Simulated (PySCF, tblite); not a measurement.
# C3H11ClGeN2: geometry, infrared bands and NMR shifts

Wanted: the infrared bands and NMR shifts of C3H11ClGeN2 (`CN(C)[CH2][Ge@H]([NH2])[Cl]`), by calculation.

Programs: tblite 0.8.0 and PySCF 2.14.0, with density-fitted response routines of our own. Each step states its level of theory. These are calculated values for one molecule in the gas phase, unless marked as measured. Atoms count from 0, in the outputs and in this text.

## Step 1: The starting structure

18 atoms, charge 0, multiplicity 1; geometry from: force field or distance geometry start.

Bonds of the start (Å): C0–N1 1.47, N1–C2 1.45, N1–C3 1.48, C3–Ge4 1.94, Ge4–N5 1.87, Ge4–Cl6 2.16, C0–H7 1.12, C0–H8 1.11, C0–H9 1.10, C2–H10 1.11, C2–H11 1.12, C2–H12 1.13, C3–H13 1.12, C3–H14 1.12, Ge4–H15 1.55, N5–H16 1.04, N5–H17 1.04.

## Step 2: Geometry optimisation with GFN2-xTB

What the job is given:

```
{"job": {"kind": "relax", "xc": "GFN2-xTB", "basis": "xTB"}, "charge": 0, "multiplicity": 1}
C     -1.369700    -1.638200     0.111500
N     -0.604400    -0.438200    -0.266800
C     -1.496000     0.581200    -0.796200
C      0.129600     0.077100     0.910800
Ge     1.645300     1.164700     0.368700
N      2.660700     0.226600    -0.888100
Cl     2.867500     1.626800     2.085900
H     -2.092100    -1.404700     0.935100
H     -1.932800    -2.022500    -0.767000
H     -0.701100    -2.450000     0.446600
H     -0.935700     1.480400    -1.114300
H     -2.023800     0.196300    -1.704300
H     -2.276800     0.888500    -0.041100
H      0.566600    -0.768700     1.507500
H     -0.535300     0.666100     1.595200
H      1.148200     2.492900    -0.258400
H      2.906000    -0.686800    -0.444000
H      2.035100     0.014600    -1.692700
```

Command:

```sh
$ OMP_NUM_THREADS=1 python probes_run.py task.json out
```

This one command runs all jobs of the session in turn.

What it wrote:

```text
step      E/eV     max force
  0    -663.49908    1.244
  1    -663.61682    0.499
  2    -663.66523    0.451
  3    -663.68416    0.336
  4    -663.70806    0.424
  5    -663.72395    0.315
  6    -663.74018    0.442
  7    -663.75076    0.399
  8    -663.76004    0.269
  9    -663.76697    0.214
 10    -663.77213    0.129
 11    -663.77591    0.166
 12    -663.77973    0.164
 13    -663.78337    0.161
 14    -663.78578    0.096
 15    -663.78705    0.072
 16    -663.78792    0.093
 17    -663.78879    0.111
 18    -663.78963    0.086
 19    -663.79046    0.066
 20    -663.79151    0.079
 21    -663.79299    0.135
 22    -663.79461    0.149
 23    -663.79573    0.097
 24    -663.79635    0.063
 25    -663.79687    0.060
 26    -663.79760    0.095
 27    -663.79863    0.117
 28    -663.79974    0.085
 29    -663.80065    0.066
 30    -663.80139    0.076
 31    -663.80217    0.125
 32    -663.80300    0.131
 33    -663.80368    0.085
 34    -663.80411    0.041
 35    -663.80439    0.039
 36    -663.80471    0.064
 37    -663.80509    0.065
 38    -663.80544    0.039
 39    -663.80569    0.035
 40    -663.80589    0.038
 41    -663.80611    0.053
 42    -663.80639    0.053
 43    -663.80666    0.036
 44    -663.80685    0.027
 45    -663.80698    0.028
 46    -663.80711    0.033
 47    -663.80730    0.037
 48    -663.80757    0.044
 49    -663.80787    0.049
 50    -663.80817    0.042
 51    -663.80845    0.037
 52    -663.80872    0.038
 53    -663.80900    0.040
 54    -663.80930    0.043
 55    -663.80966    0.044
 56    -663.81006    0.056
 57    -663.81043    0.048
 58    -663.81073    0.036
 59    -663.81097    0.036
 60    -663.81119    0.034
 61    -663.81140    0.038
 62    -663.81161    0.045
 63    -663.81184    0.060
 64    -663.81214    0.060
 65    -663.81254    0.065
 66    -663.81310    0.069
 67    -663.81382    0.081
 68    -663.81480    0.119
 69    -663.81589    0.134
 70    -663.81712    0.088
 71    -663.81820    0.139
 72    -663.81956    0.104
 73    -663.82083    0.095
 74    -663.82188    0.072
 75    -663.82239    0.060
 76    -663.82261    0.057
 77    -663.82288    0.049
 78    -663.82328    0.053
 79    -663.82398    0.094
 80    -663.82472    0.077
 81    -663.82522    0.067
 82    -663.82545    0.032
 83    -663.82555    0.035
 84    -663.82566    0.031
 85    -663.82588    0.029
 86    -663.82595    0.021
 87    -663.82601    0.020
 88    -663.82609    0.019
 89    -663.82623    0.023
 90    -663.82640    0.030
 91    -663.82656    0.029
 92    -663.82669    0.029
 93    -663.82684    0.027
 94    -663.82704    0.026
 95    -663.82726    0.027
 96    -663.82743    0.028
 97    -663.82759    0.034
 98    -663.82779    0.043
 99    -663.82811    0.052
100    -663.82860    0.078
101    -663.82923    0.090
102    -663.82938    0.208
103    -663.83035    0.078
104    -663.83077    0.053
105    -663.83148    0.101
106    -663.83183    0.103
107    -663.83237    0.060
108    -663.83289    0.120
109    -663.83333    0.067
110    -663.83362    0.033
111    -663.83382    0.068
112    -663.83401    0.075
113    -663.83436    0.065
114    -663.83487    0.071
115    -663.83578    0.095
116    -663.83701    0.091
117    -663.83455    0.422
118    -663.83872    0.129
119    -663.83949    0.072
120    -663.83828    0.461
121    -663.84124    0.052
122    -663.84199    0.058
123    -663.84177    0.396
124    -663.84393    0.044
125    -663.84445    0.049
126    -663.84500    0.127
127    -663.84529    0.058
128    -663.84556    0.038
129    -663.84591    0.041
130    -663.84614    0.026
131    -663.84629    0.030
132    -663.84649    0.022
133    -663.84665    0.048
134    -663.84682    0.023
135    -663.84697    0.029
136    -663.84712    0.024
137    -663.84722    0.026
138    -663.84727    0.023
139    -663.84731    0.021
140    -663.84734    0.016
141    -663.84738    0.011
142    -663.84742    0.013
143    -663.84744    0.013
144    -663.84746    0.011
145    -663.84748    0.014
146    -663.84749    0.012
147    -663.84750    0.011
148    -663.84751    0.009
```

Along the way: (not every step is listed)

```tsv
step	energy from step 0 (eV)	largest force (eV/Å)
0	0.0000	1.2440
1	-0.1177	0.4987
2	-0.1661	0.4511
3	-0.1851	0.3358
4	-0.2090	0.4238
5	-0.2249	0.3149
6	-0.2411	0.4421
7	-0.2517	0.3990
8	-0.2610	0.2686
21	-0.2939	0.1354
34	-0.3050	0.0412
47	-0.3082	0.0374
60	-0.3121	0.0335
73	-0.3217	0.0952
86	-0.3269	0.0212
99	-0.3290	0.0515
112	-0.3349	0.0746
125	-0.3454	0.0493
138	-0.3482	0.0234
143	-0.3484	0.0134
144	-0.3484	0.0108
145	-0.3484	0.0143
146	-0.3484	0.0123
147	-0.3484	0.0112
148	-0.3484	0.0086
```

Close pairs (by a distance rule), those that changed most:

```tsv
bond	before (Å)	after (Å)	change (Å)
C3–Ge4	1.943	2.005	+0.062
Ge4–N5	1.868	1.815	-0.053
N5–H16	1.045	1.010	-0.035
N1–C3	1.480	1.448	-0.033
C3–H13	1.124	1.092	-0.031
N5–H17	1.041	1.011	-0.030
C2–H11	1.119	1.089	-0.030
C2–H12	1.129	1.101	-0.028
```

The final coordinates are the input of the step that follows.

## Step 3: Infrared spectrum with GFN2-xTB

What the job is given:

```
{"job": {"kind": "ir", "xc": "GFN2-xTB", "basis": "xTB"}, "charge": 0, "multiplicity": 1}
C     -1.521288    -1.614321     0.258868
N     -0.611917    -0.551534    -0.123762
C     -1.275418     0.425491    -0.961051
C     -0.015146     0.077869     1.035155
Ge     1.608741     1.119584     0.490559
N      2.188771     0.533471    -1.126659
Cl     3.154766     0.871172     1.947332
H     -2.373396    -1.249919     0.853105
H     -1.904505    -2.092481    -0.641758
H     -0.981257    -2.358072     0.843217
H     -0.544971     1.168370    -1.282047
H     -1.679114    -0.071851    -1.841766
H     -2.095882     0.938525    -0.436401
H      0.324896    -0.701803     1.720203
H     -0.730260     0.708713     1.586475
H      1.449441     2.629201     0.367364
H      3.184138     0.536879    -1.295623
H      1.813644    -0.362976    -1.404867
```

What it wrote:

```text
mode    cm-1     km/mol
  1      39.8      0.82
  2      73.7      3.71
  3      84.1      2.47
  4     138.0     16.63
  5     155.7      4.43
  6     184.9     10.39
  7     203.8      6.24
  8     229.0      1.35
  9     252.4      1.51
 10     317.4      4.34
 11     352.1     58.44
 12     386.5      5.87
 13     439.8      2.66
 14     527.0    318.07
 15     589.7     55.89
 16     637.5     76.50
 17     652.7     56.83
 18     684.1    167.49
 19     780.6    140.04
 20     796.3     49.83
 21     881.1     18.17
 22    1040.1      4.69
 23    1055.5     18.95
 24    1079.2      3.60
 25    1111.4     12.93
 26    1162.7      8.25
 27    1235.5     20.24
 28    1262.5      3.74
 29    1283.9     12.45
 30    1411.9      0.86
 31    1422.7      1.17
 32    1451.6      0.69
 33    1470.9     38.27
 34    1478.7      4.18
 35    1485.5      4.66
 36    1492.4      1.59
 37    1495.4      8.39
 38    1819.9    380.05
 39    2808.7     49.95
 40    2852.8     18.50
 41    2861.5    170.91
 42    2954.8     40.90
 43    2997.8     28.12
 44    3010.9      7.62
 45    3015.3     44.69
 46    3017.1     68.18
 47    3421.8      4.14
 48    3454.9      0.33
```

Hardware: 1 thread of Arm Neoverse V2, shared host.

Which atoms move in the most intense modes:

```tsv
cm⁻¹	km/mol	atoms
352	58.4	Cl6 52 %, Ge4 33 %
527	318.1	N5 47 %, H17 24 %, H16 19 %
638	76.5	C3 45 %, H15 20 %
684	167.5	H15 59 %, N5 20 %, H16 14 %
781	140.0	H17 38 %, H16 33 %, N5 12 %, H15 11 %
1820	380.1	H15 98 %
2862	170.9	H7 54 %, H12 38 %
3017	68.2	H11 61 %, H9 25 %
```

## Step 4: Shielding tensors: PBE0/pcSseg-1

Settings changed since step 3:

```diff
@@ -1,2 +1,2 @@
-{"job": {"kind": "ir", "xc": "GFN2-xTB", "basis": "xTB"}, "charge": 0, "multiplicity": 1}
+{"job": {"kind": "nmr", "xc": "PBE0", "basis": "pcSseg-1"}, "charge": 0, "multiplicity": 1}
 C     -1.521288    -1.614321     0.258868
```

Level: GIAO PBE0/pcSseg-1 NMR shielding, non-relativistic, gas phase.

What it wrote:

```text
coarse grid: 66704 points
cycle   1  E = -2766.6302189740  dE = -8.627e-02  |g| = 9.993e-01  |ddm| = 3.755e+00
cycle   2  E = -2766.5613212569  dE =  6.890e-02  |g| = 1.145e+00  |ddm| = 1.334e+00
cycle   3  E = -2766.7333581214  dE = -1.720e-01  |g| = 1.330e-01  |ddm| = 8.624e-01
cycle   4  E = -2766.7364724260  dE = -3.114e-03  |g| = 5.908e-02  |ddm| = 1.405e-01
cycle   5  E = -2766.7371249274  dE = -6.525e-04  |g| = 8.402e-03  |ddm| = 4.856e-02
cycle   6  E = -2766.7371406463  dE = -1.572e-05  |g| = 2.029e-03  |ddm| = 1.115e-02
cycle   7  E = -2766.7371415896  dE = -9.433e-07  |g| = 4.812e-04  |ddm| = 2.250e-03
final grid: 139488 points
cycle   8  E = -2766.7371862401  dE = -1.418e-07  |g| = 5.366e-04  |ddm| = 2.365e-03
cycle   9  E = -2766.7371862056  dE =  3.450e-08  |g| = 6.705e-04  |ddm| = 8.405e-04
cycle  10  E = -2766.7371863020  dE = -9.639e-08  |g| = 6.915e-05  |ddm| = 4.990e-04
cycle  11  E = -2766.7371863030  dE = -1.020e-09  |g| = 1.217e-05  |ddm| = 6.618e-05
cycle  12  E = -2766.7371863030  dE = -3.638e-11  |g| = 3.590e-06  |ddm| = 1.486e-05
converged SCF energy = -2766.7371863030

GIAO shielding tensors (ppm)
atom      isotropic    diamagn.    paramagn.     s11        s22        s33       span
  0 C      135.526     246.557    -111.031    108.007    112.783    185.787     77.781
  1 N      231.015     322.884     -91.869    190.806    249.467    252.771     61.966
  2 C      137.225     249.812    -112.587    110.149    118.208    183.320     73.171
  3 C      127.816     252.400    -124.585     95.334    114.072    174.040     78.706
  4 Ge    1290.396    2754.843   -1464.447   1198.164   1322.397   1350.627    152.463
  5 N      246.588     320.143     -73.555    213.050    261.418    265.295     52.245
  6 Cl     934.115    1148.000    -213.884    834.815    947.377   1020.154    185.339
  7 H       29.806      29.674       0.132     26.570     26.923     35.925      9.355
  8 H       29.196      30.111      -0.916     24.816     26.174     36.597     11.781
  9 H       29.250      30.470      -1.219     24.549     27.126     36.076     11.526
 10 H       29.116      32.355      -3.239     23.379     30.573     33.397     10.018
 11 H       29.320      31.372      -2.053     25.485     26.008     36.466     10.982
 12 H       30.046      31.174      -1.128     26.789     27.520     35.830      9.041
 13 H       29.180      32.506      -3.326     23.532     30.495     33.512      9.981
 14 H       29.370      31.880      -2.510     25.151     29.794     33.164      8.013
 15 H       25.735      27.612      -1.878     18.372     21.191     37.641     19.270
 16 H       31.401      29.443       1.958     23.277     27.303     43.622     20.345
 17 H       30.061      34.324      -4.262     20.902     28.700     40.581     19.678
```

Run time: 49 s. Hardware: 1 thread of Arm Neoverse V2, shared host; peak memory 0.98 GiB.

The references, computed at this level on geometries of the same kind, shield at (ppm): 1H TMS 31.72, 13C TMS 186.9, 15N NH3 267.7, 73Ge GeMe4 1331, 35Cl HCl 950. Their shielding less the atom's gives the shift. The references are single molecules in the gas phase, so shifts against H2O, NH3, PH3, H3PO4 or CFCl3 are not on the usual liquid scales and can be off by tens of ppm. Atoms listed in one row are averaged.

```tsv
atoms	environment	σ (ppm)	δ (ppm)
C3	sp3 CH2 bonded to Ge and N	127.8	59.1
C0, C2	methyl carbon bonded to N	136.4	50.5
H15	hydrogen on a germanium bonded to C, Cl, N	25.73	5.98
H13	hydrogen on an sp3 CH2 bonded to Ge and N	29.18	2.54
H14	hydrogen on an sp3 CH2 bonded to Ge and N	29.37	2.35
H7, H8, H9, H10, H11, H12	hydrogen on a methyl carbon bonded to N	29.46	2.26
H16, H17	hydrogen on a nitrogen bonded to Ge	30.73	0.99
N1	amine nitrogen	231.0	36.7
N5	nitrogen bonded to Ge, 2 H	246.6	21.1
Ge4	germanium bonded to C, Cl, N, H	1290	41
Cl6	chlorine bonded to Ge	934	16
```

Charges from the same density, by scheme (e):

```tsv
atoms	Mulliken	IAO	Hirshfeld	ESP fit
C0, C2	-0.10	-0.30	-0.07	-0.51
N1	-0.60	-0.25	-0.09	0.03
C3	-0.30	-0.39	-0.10	-0.43
Ge4	0.83	0.92	0.42	0.52
N5	-0.67	-0.81	-0.32	-0.91
Cl6	-0.37	-0.35	-0.20	-0.26
```

Mayer bond orders: C0–N1 0.97, N1–C2 0.96, N1–C3 0.95, C3–Ge4 0.91, Ge4–N5 0.99, Ge4–Cl6 0.90.

The fields below are evaluated on a grid from the run's orbitals.

Frontier orbitals at PBE0/pcSseg-1, with the share of their density that lies nearest to each atom:

```tsv
orbital	energy (eV)	lies on
HOMO	-6.55	N1 58 %; H7, H12, H14 about 7 % each
LUMO	0.67	Ge4 24 %; Cl6 18 %; H15 13 %
```

ELF in a plane through or near 5 of the atoms.

Ten even steps from ' ' (0.00) to '@' (1.00):
```
                                                        
                                                        
        ::--====--..                                    
      ::==##%%##**==      ----..                        
    ::==##%%##%%%%++    **@@@@##                        
    --##%%::**::%%==  ..@@@@@@@@::      ....            
    ==##%%--====##--..::%%@@@@%%..  ::++%%##--          
    --**%%%%##%%++::--++##****++....++@@@@@@##          
      --====--::::==::**##--++%%++++**@@@@@@**          
            ....==**::==++++##++**##++##%%**::          
            ..::..::..::..::++==++++::::::..            
              --++++--    ..--%%%%++                    
            ..++####==    ==++====##**::                
            ::**%%%%==  ::%%##++%%@@@@%%..              
            ..++####::  ::##**==@@@@@@@@==              
                ::..      ......##@@@@%%::              
                                ::****::                
                                                        
                                                        
                                                        
```
The map spans 11.7 Å across and 9.2 Å up, centred on the molecule. Atoms in the plane (x, y in Å): N1 (0.8, 0.0), Cl6 (-3.2, 2.0), H7 (2.7, 0.9), H11 (1.6, -1.9), H13 (0.0, 1.9).

log10 of the density (e/Å³) in the same plane.

Ten even steps from '0' (-4.0) to '9' (2.1):
```
0000011100000000000000000000
0001222221000000000000000000
0123344433211111100000000000
0133455544322332211110000000
1234566654334444322221100000
1245679765445665433333210000
1235678765456666444544321000
1234566665556666555665421000
0123455578666666666665431000
0023345578755667766655421000
0012334567655567765554321000
0001234566544556665443210000
0001234555544556665432210000
0000134455444556666432100000
0000123444434455666432100000
0000012233223334454321000000
0000000111111223333210000000
0000000000000111222100000000
0000000000000000000000000000
0000000000000000000000000000
```
The map spans 11.7 Å across and 9.2 Å up, centred on the molecule. Atoms in the plane (x, y in Å): N1 (0.8, 0.0), Cl6 (-3.2, 2.0), H7 (2.7, 0.9), H11 (1.6, -1.9), H13 (0.0, 1.9).

On the surface of density 0.002 e/bohr³ the electrostatic potential runs from -1.19 V near N5 to 1.21 V near H16.

## Step 5: What came out

| quantity | value |
| --- | --- |
| strongest single infrared mode (GFN2-xTB) | 1820 cm⁻¹, 380 km/mol |
| zero-point energy (GFN2-xTB) | 88.0 kcal/mol |
| 13C shifts against TMS (PBE0/pcSseg-1, means over atoms taken as alike) | 59.1, 50.5 ppm |
| 1H shifts against TMS (PBE0/pcSseg-1, means over atoms taken as alike) | 5.98, 2.54, 2.35, 2.26, 0.99 ppm |
| 15N shifts against NH3 (PBE0/pcSseg-1) | 36.7, 21.1 ppm |
| 73Ge shifts against GeMe4 (PBE0/pcSseg-1) | 41 ppm |
| 35Cl shifts against HCl (PBE0/pcSseg-1) | 16 ppm |
| surface potential, least and greatest | -1.19 V and 1.21 V |

The optimisation took 148 steps and gained 0.348 eV; among the close pairs (by a distance rule), C3–Ge4 changed most, from 1.943 to 2.005 Å. No mode is imaginary among the 48: a minimum at this level. The strongest single mode, at 1820 cm⁻¹, moves mainly H15. Unscaled tight-binding wavenumbers are off by several per cent, some by more. Its intensities can rank the bands wrongly. At PBE0/pcSseg-1: The largest span, 185 ppm, is at Cl6, where the paramagnetic term is -214 ppm. Spin-orbit coupling is left out, which matters for shieldings and couplings at and beside the heavy atoms.
